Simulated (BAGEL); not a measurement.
**A workflow on singlet Si2NH5F+**

Wanted: a single-point energy (singlet Si2NH5F+, HF/def2-SVP), then a single-point energy (doublet Si2NH5F, NEVPT2(3,3)/def2-SVP) of FH5NSi2. 

Program for the calculation: BAGEL 1.2.2.

### 1 Starting point

The species is Si2NH5F+ (9 atoms), meant as a singlet with charge +1. SMILES of the parent species: `F[SiH2]N[SiH2]`. The Si2–H5 distance was set to 2.813 Å, away from the relaxed value. That shape belongs to the parent species and isn't relaxed for this state. At this shape a bond of the SMILES string is far longer than usual.

Bond lengths: F1–Si2 1.600 Å, Si2–N3 1.712 Å, N3–Si4 1.736 Å, Si2–H6 1.477 Å, N3–H7 1.012 Å, Si4–H8 1.489 Å, Si4–H9 1.494 Å. Angles: F1–Si2–N3 112.4°, Si2–N3–Si4 128.4°, F1–Si2–H6 106.9°, N3–Si2–H6 108.5°, Si2–N3–H7 115.7°, Si4–N3–H7 115.2°, N3–Si4–H8 106.6°, N3–Si4–H9 109.5°, H8–Si4–H9 111.0°.

### 2 A single-point energy at HF/def2-SVP (density fitting with svp-jkfit) (run 1)

Contents of calc.json:

```json
{ "bagel" : [

{
  "title" : "molecule",
  "basis" : "svp",
  "df_basis" : "svp-jkfit",
  "angstrom" : true,
  "geometry" : [
    { "atom" : "F", "xyz" : [   -2.556080,    0.600942,   -0.287278 ] },
    { "atom" : "Si", "xyz" : [   -1.065880,    0.515642,    0.289622 ] },
    { "atom" : "N", "xyz" : [   -0.536380,   -1.099358,    0.491522 ] },
    { "atom" : "Si", "xyz" : [   -0.754280,   -2.141558,    1.862422 ] },
    { "atom" : "H", "xyz" : [    0.576300,    1.799100,   -1.598800 ] },
    { "atom" : "H", "xyz" : [   -1.080680,    1.171842,    1.613322 ] },
    { "atom" : "H", "xyz" : [   -0.177480,   -1.550158,   -0.339978 ] },
    { "atom" : "H", "xyz" : [   -1.024180,   -1.257958,    3.030722 ] },
    { "atom" : "H", "xyz" : [    0.483920,   -2.948658,    2.077222 ] }
  ]
},
{
  "title" : "hf",
  "charge" : 1
},
{
  "title" : "print",
  "file" : "orbitals.molden",
  "orbitals" : true
}

]}
```

Run with:

```
BAGEL_NUM_THREADS=1 BAGEL calc.json > calc.out
```

Log:

```text
* using 1 threads per process

  ===============================================================
  ===============================================================

  *** Geometry ***

  { "atom" : "F", "xyz" : [     -4.830291,      1.135616,     -0.542877 ] },
  { "atom" : "Si", "xyz" : [     -2.014221,      0.974422,      0.547306 ] },
  { "atom" : "N", "xyz" : [     -1.013611,     -2.077486,      0.928842 ] },
  { "atom" : "Si", "xyz" : [     -1.425383,     -4.046958,      3.519468 ] },
  { "atom" : "H", "xyz" : [      1.089049,      3.399806,     -3.021294 ] },
  { "atom" : "H", "xyz" : [     -2.042189,      2.214460,      3.048737 ] },
  { "atom" : "H", "xyz" : [     -0.335389,     -2.929374,     -0.642465 ] },
  { "atom" : "H", "xyz" : [     -1.935420,     -2.377196,      5.727235 ] },
  { "atom" : "H", "xyz" : [      0.914476,     -5.572156,      3.925381 ] },

  Number of auxiliary basis functions:      500

  Since a DF basis is specified, we compute 2- and 3-index integrals:
    o Being stored without compression. Storage requirement is 0.032 GB

  Number of basis functions:       89
  Number of electrons      :       49

    * METHOD: MOLECULE                             0.26

  *** RHF ***

  === Nuclear Repulsion ===
   213.0965517994

      * DIIS with orbital gradients will be used.

  === RHF iteration (svp) ===
      0       -733.72097492          0.01834843           0.09
      1       -733.89725264          0.01146749           0.09
      2       -733.96943931          0.00135254           0.09
      3       -733.97142359          0.00044752           0.09
      4       -733.97164165          0.00014720           0.09
      5       -733.97167830          0.00007194           0.09
      6       -733.97168716          0.00003141           0.09
      7       -733.97168995          0.00000897           0.09
      8       -733.97169012          0.00000340           0.09
      9       -733.97169014          0.00000193           0.09
     10       -733.97169014          0.00000066           0.09
     11       -733.97169014          0.00000030           0.09
     12       -733.97169014          0.00000013           0.09
     13       -733.97169014          0.00000006           0.09
     14       -733.97169014          0.00000002           0.09
     15       -733.97169014          0.00000001           0.09
    * SCF iteration converged.

    * Permanent dipole moment:
           (   -0.803148,     2.899990,    -1.731793) a.u.

    * METHOD: HF                                   1.68

    * METHOD: PRINT                                0.02

  ===============================================================
```

It took 2.1 s on 1 thread of Arm Neoverse V1, shared host; peak memory 0.15 GiB.

### 3 Doublet neutral Si2NH5F: the energy at NEVPT2(3,3)/def2-SVP (density fitting with svp-jkfit) (run 2)

Contents of nevpt2.json:

```json
{ "bagel": [

{
  "title": "molecule",
  "basis": "svp",
  "df_basis": "svp-jkfit",
  "angstrom": "true",
  "geometry": [
    { "atom": "F", "xyz": [   -2.556080,    0.600942,   -0.287278 ] },
    { "atom": "Si", "xyz": [   -1.065880,    0.515642,    0.289622 ] },
    { "atom": "N", "xyz": [   -0.536380,   -1.099358,    0.491522 ] },
    { "atom": "Si", "xyz": [   -0.754280,   -2.141558,    1.862422 ] },
    { "atom": "H", "xyz": [    0.576300,    1.799100,   -1.598800 ] },
    { "atom": "H", "xyz": [   -1.080680,    1.171842,    1.613322 ] },
    { "atom": "H", "xyz": [   -0.177480,   -1.550158,   -0.339978 ] },
    { "atom": "H", "xyz": [   -1.024180,   -1.257958,    3.030722 ] },
    { "atom": "H", "xyz": [    0.483920,   -2.948658,    2.077222 ] }
  ]
},
{ "title": "hf", "charge": 1 },
{ "title": "casscf", "nstate": 1, "nact": 3, "nclosed": 23, "nspin": 1, "active": [24, 25, 26], "maxiter": 200, "natocc": "true" },
{
  "title": "nevpt2",
  "nstate": 1,
  "nact": 3,
  "nclosed": 23,
  "nspin": 1,
  "active": [24, 25, 26],
  "maxiter": 200,
  "natocc": "true",
  "ncore": 12
},
{ "title": "print", "file": "orbitals.molden", "orbitals": "true" }

]}
```

Run with:

```
BAGEL_NUM_THREADS=1 BAGEL nevpt2.json > nevpt2.out
```

Log:

```text
* using 1 threads per process

  ===============================================================
  ===============================================================

  *** Geometry ***

  { "atom" : "F", "xyz" : [     -4.830291,      1.135616,     -0.542877 ] },
  { "atom" : "Si", "xyz" : [     -2.014221,      0.974422,      0.547306 ] },
  { "atom" : "N", "xyz" : [     -1.013611,     -2.077486,      0.928842 ] },
  { "atom" : "Si", "xyz" : [     -1.425383,     -4.046958,      3.519468 ] },
  { "atom" : "H", "xyz" : [      1.089049,      3.399806,     -3.021294 ] },
  { "atom" : "H", "xyz" : [     -2.042189,      2.214460,      3.048737 ] },
  { "atom" : "H", "xyz" : [     -0.335389,     -2.929374,     -0.642465 ] },
  { "atom" : "H", "xyz" : [     -1.935420,     -2.377196,      5.727235 ] },
  { "atom" : "H", "xyz" : [      0.914476,     -5.572156,      3.925381 ] },

  Number of auxiliary basis functions:      500

  Since a DF basis is specified, we compute 2- and 3-index integrals:
    o Being stored without compression. Storage requirement is 0.032 GB

  Number of basis functions:       89
  Number of electrons      :       49

    * METHOD: MOLECULE                             0.27

  *** RHF ***

  === Nuclear Repulsion ===
   213.0965517994

      * DIIS with orbital gradients will be used.

  === RHF iteration (svp) ===
      0       -733.72097492          0.01834843           0.10
      1       -733.89725264          0.01146749           0.09
      2       -733.96943931          0.00135254           0.10
      3       -733.97142359          0.00044752           0.09
      4       -733.97164165          0.00014720           0.09
      5       -733.97167830          0.00007194           0.09
      6       -733.97168716          0.00003141           0.09
      7       -733.97168995          0.00000897           0.10
      8       -733.97169012          0.00000340           0.10
      9       -733.97169014          0.00000193           0.09
     10       -733.97169014          0.00000066           0.09
     11       -733.97169014          0.00000030           0.09
     12       -733.97169014          0.00000013           0.09
     13       -733.97169014          0.00000006           0.09
     14       -733.97169014          0.00000002           0.10
     15       -733.97169014          0.00000001           0.09
    * SCF iteration converged.

    * Permanent dipole moment:
           (   -0.803148,     2.899990,    -1.731793) a.u.

    * METHOD: HF                                   1.72

  ---------------------------
      CASSCF calculation
  ---------------------------

    ==== Active orbitals : =====
         Orbital 24
         Orbital 25
         Orbital 26
    ============================

    * nstate   :      1
    * nclosed  :     23
    * nact     :      3
    * nvirt    :     63
  === CASSCF iteration (svp) ===

    * Using the second-order algorithm

      0  0      -734.27506156     1.11e-02      0.04

      1  0      -734.32504795     9.32e-04      0.56

      2  0      -734.32560553     9.51e-05      0.55

      3  0      -734.32561086     2.64e-05      0.52

      4  0      -734.32561124     7.40e-06      0.50

      5  0      -734.32561127     2.07e-06      0.50

      6  0      -734.32561128     5.78e-07      0.49

      7  0      -734.32561128     1.62e-07      0.51

      8  0      -734.32561128     4.51e-08      0.42

      9  0      -734.32561128     1.26e-08      0.42

     10  0      -734.32561128     3.51e-09      0.39

    * Second-order optimization converged. *

     guess   0:   closed 1..                  open .1.

  === FCI iteration ===

      0  0      -734.26010923     5.14e-02      0.00
      1  0      -734.32042423     1.41e-02      0.00
      2  0      -734.32552242     2.06e-03      0.00
      3  0      -734.32560605     3.67e-04      0.00
      4  0      -734.32561047     9.09e-05      0.00
      5  0      -734.32561113     7.77e-05      0.00
      6  0      -734.32561128     6.71e-06      0.00
      7  0 *    -734.32561128     1.19e-15      0.00

     * ci vector, state   0, <S^2> = 0.7500
       2a.    -0.9194535510
       .a2    -0.3860200551

    * METHOD: CASSCF                               5.11

    * freezing 12 orbitals

  === DF-NEVPT2 calculation ===

    * 3-index integral transformation done
    * assembly done

      NEVPT2 correlation energy:   -0.5133779461      0.21

          (+0)     -0.4539334841
          (+0)'    -0.0061834757
          (+1)     -0.0197927264
          (+1)'    -0.0000735780
          (+2)     -0.0002450540
          (-1)     -0.0312070666
          (-1)'    -0.0001512806
          (-2)     -0.0017912806

      NEVPT2 total energy:       -734.8389892231

    * METHOD: NEVPT2                               0.40

    * METHOD: PRINT                                0.02

  ===============================================================
```

Run time: 7.8 s. Hardware: 1 thread of Arm Neoverse V1, shared host; peak memory 0.15 GiB.

### 4 What came out

| quantity | value |
| --- | --- |
| run 1, HF/def2-SVP: total energy | -733.97169 Eh |
| run 1, HF/def2-SVP: HOMO energy | -12.91 eV |
| run 1, HF/def2-SVP: LUMO energy | -7.05 eV |
| run 1, HF/def2-SVP: HOMO–LUMO gap | 5.86 eV |
| doublet neutral Si2NH5F: total energy | -734.83899 Eh |
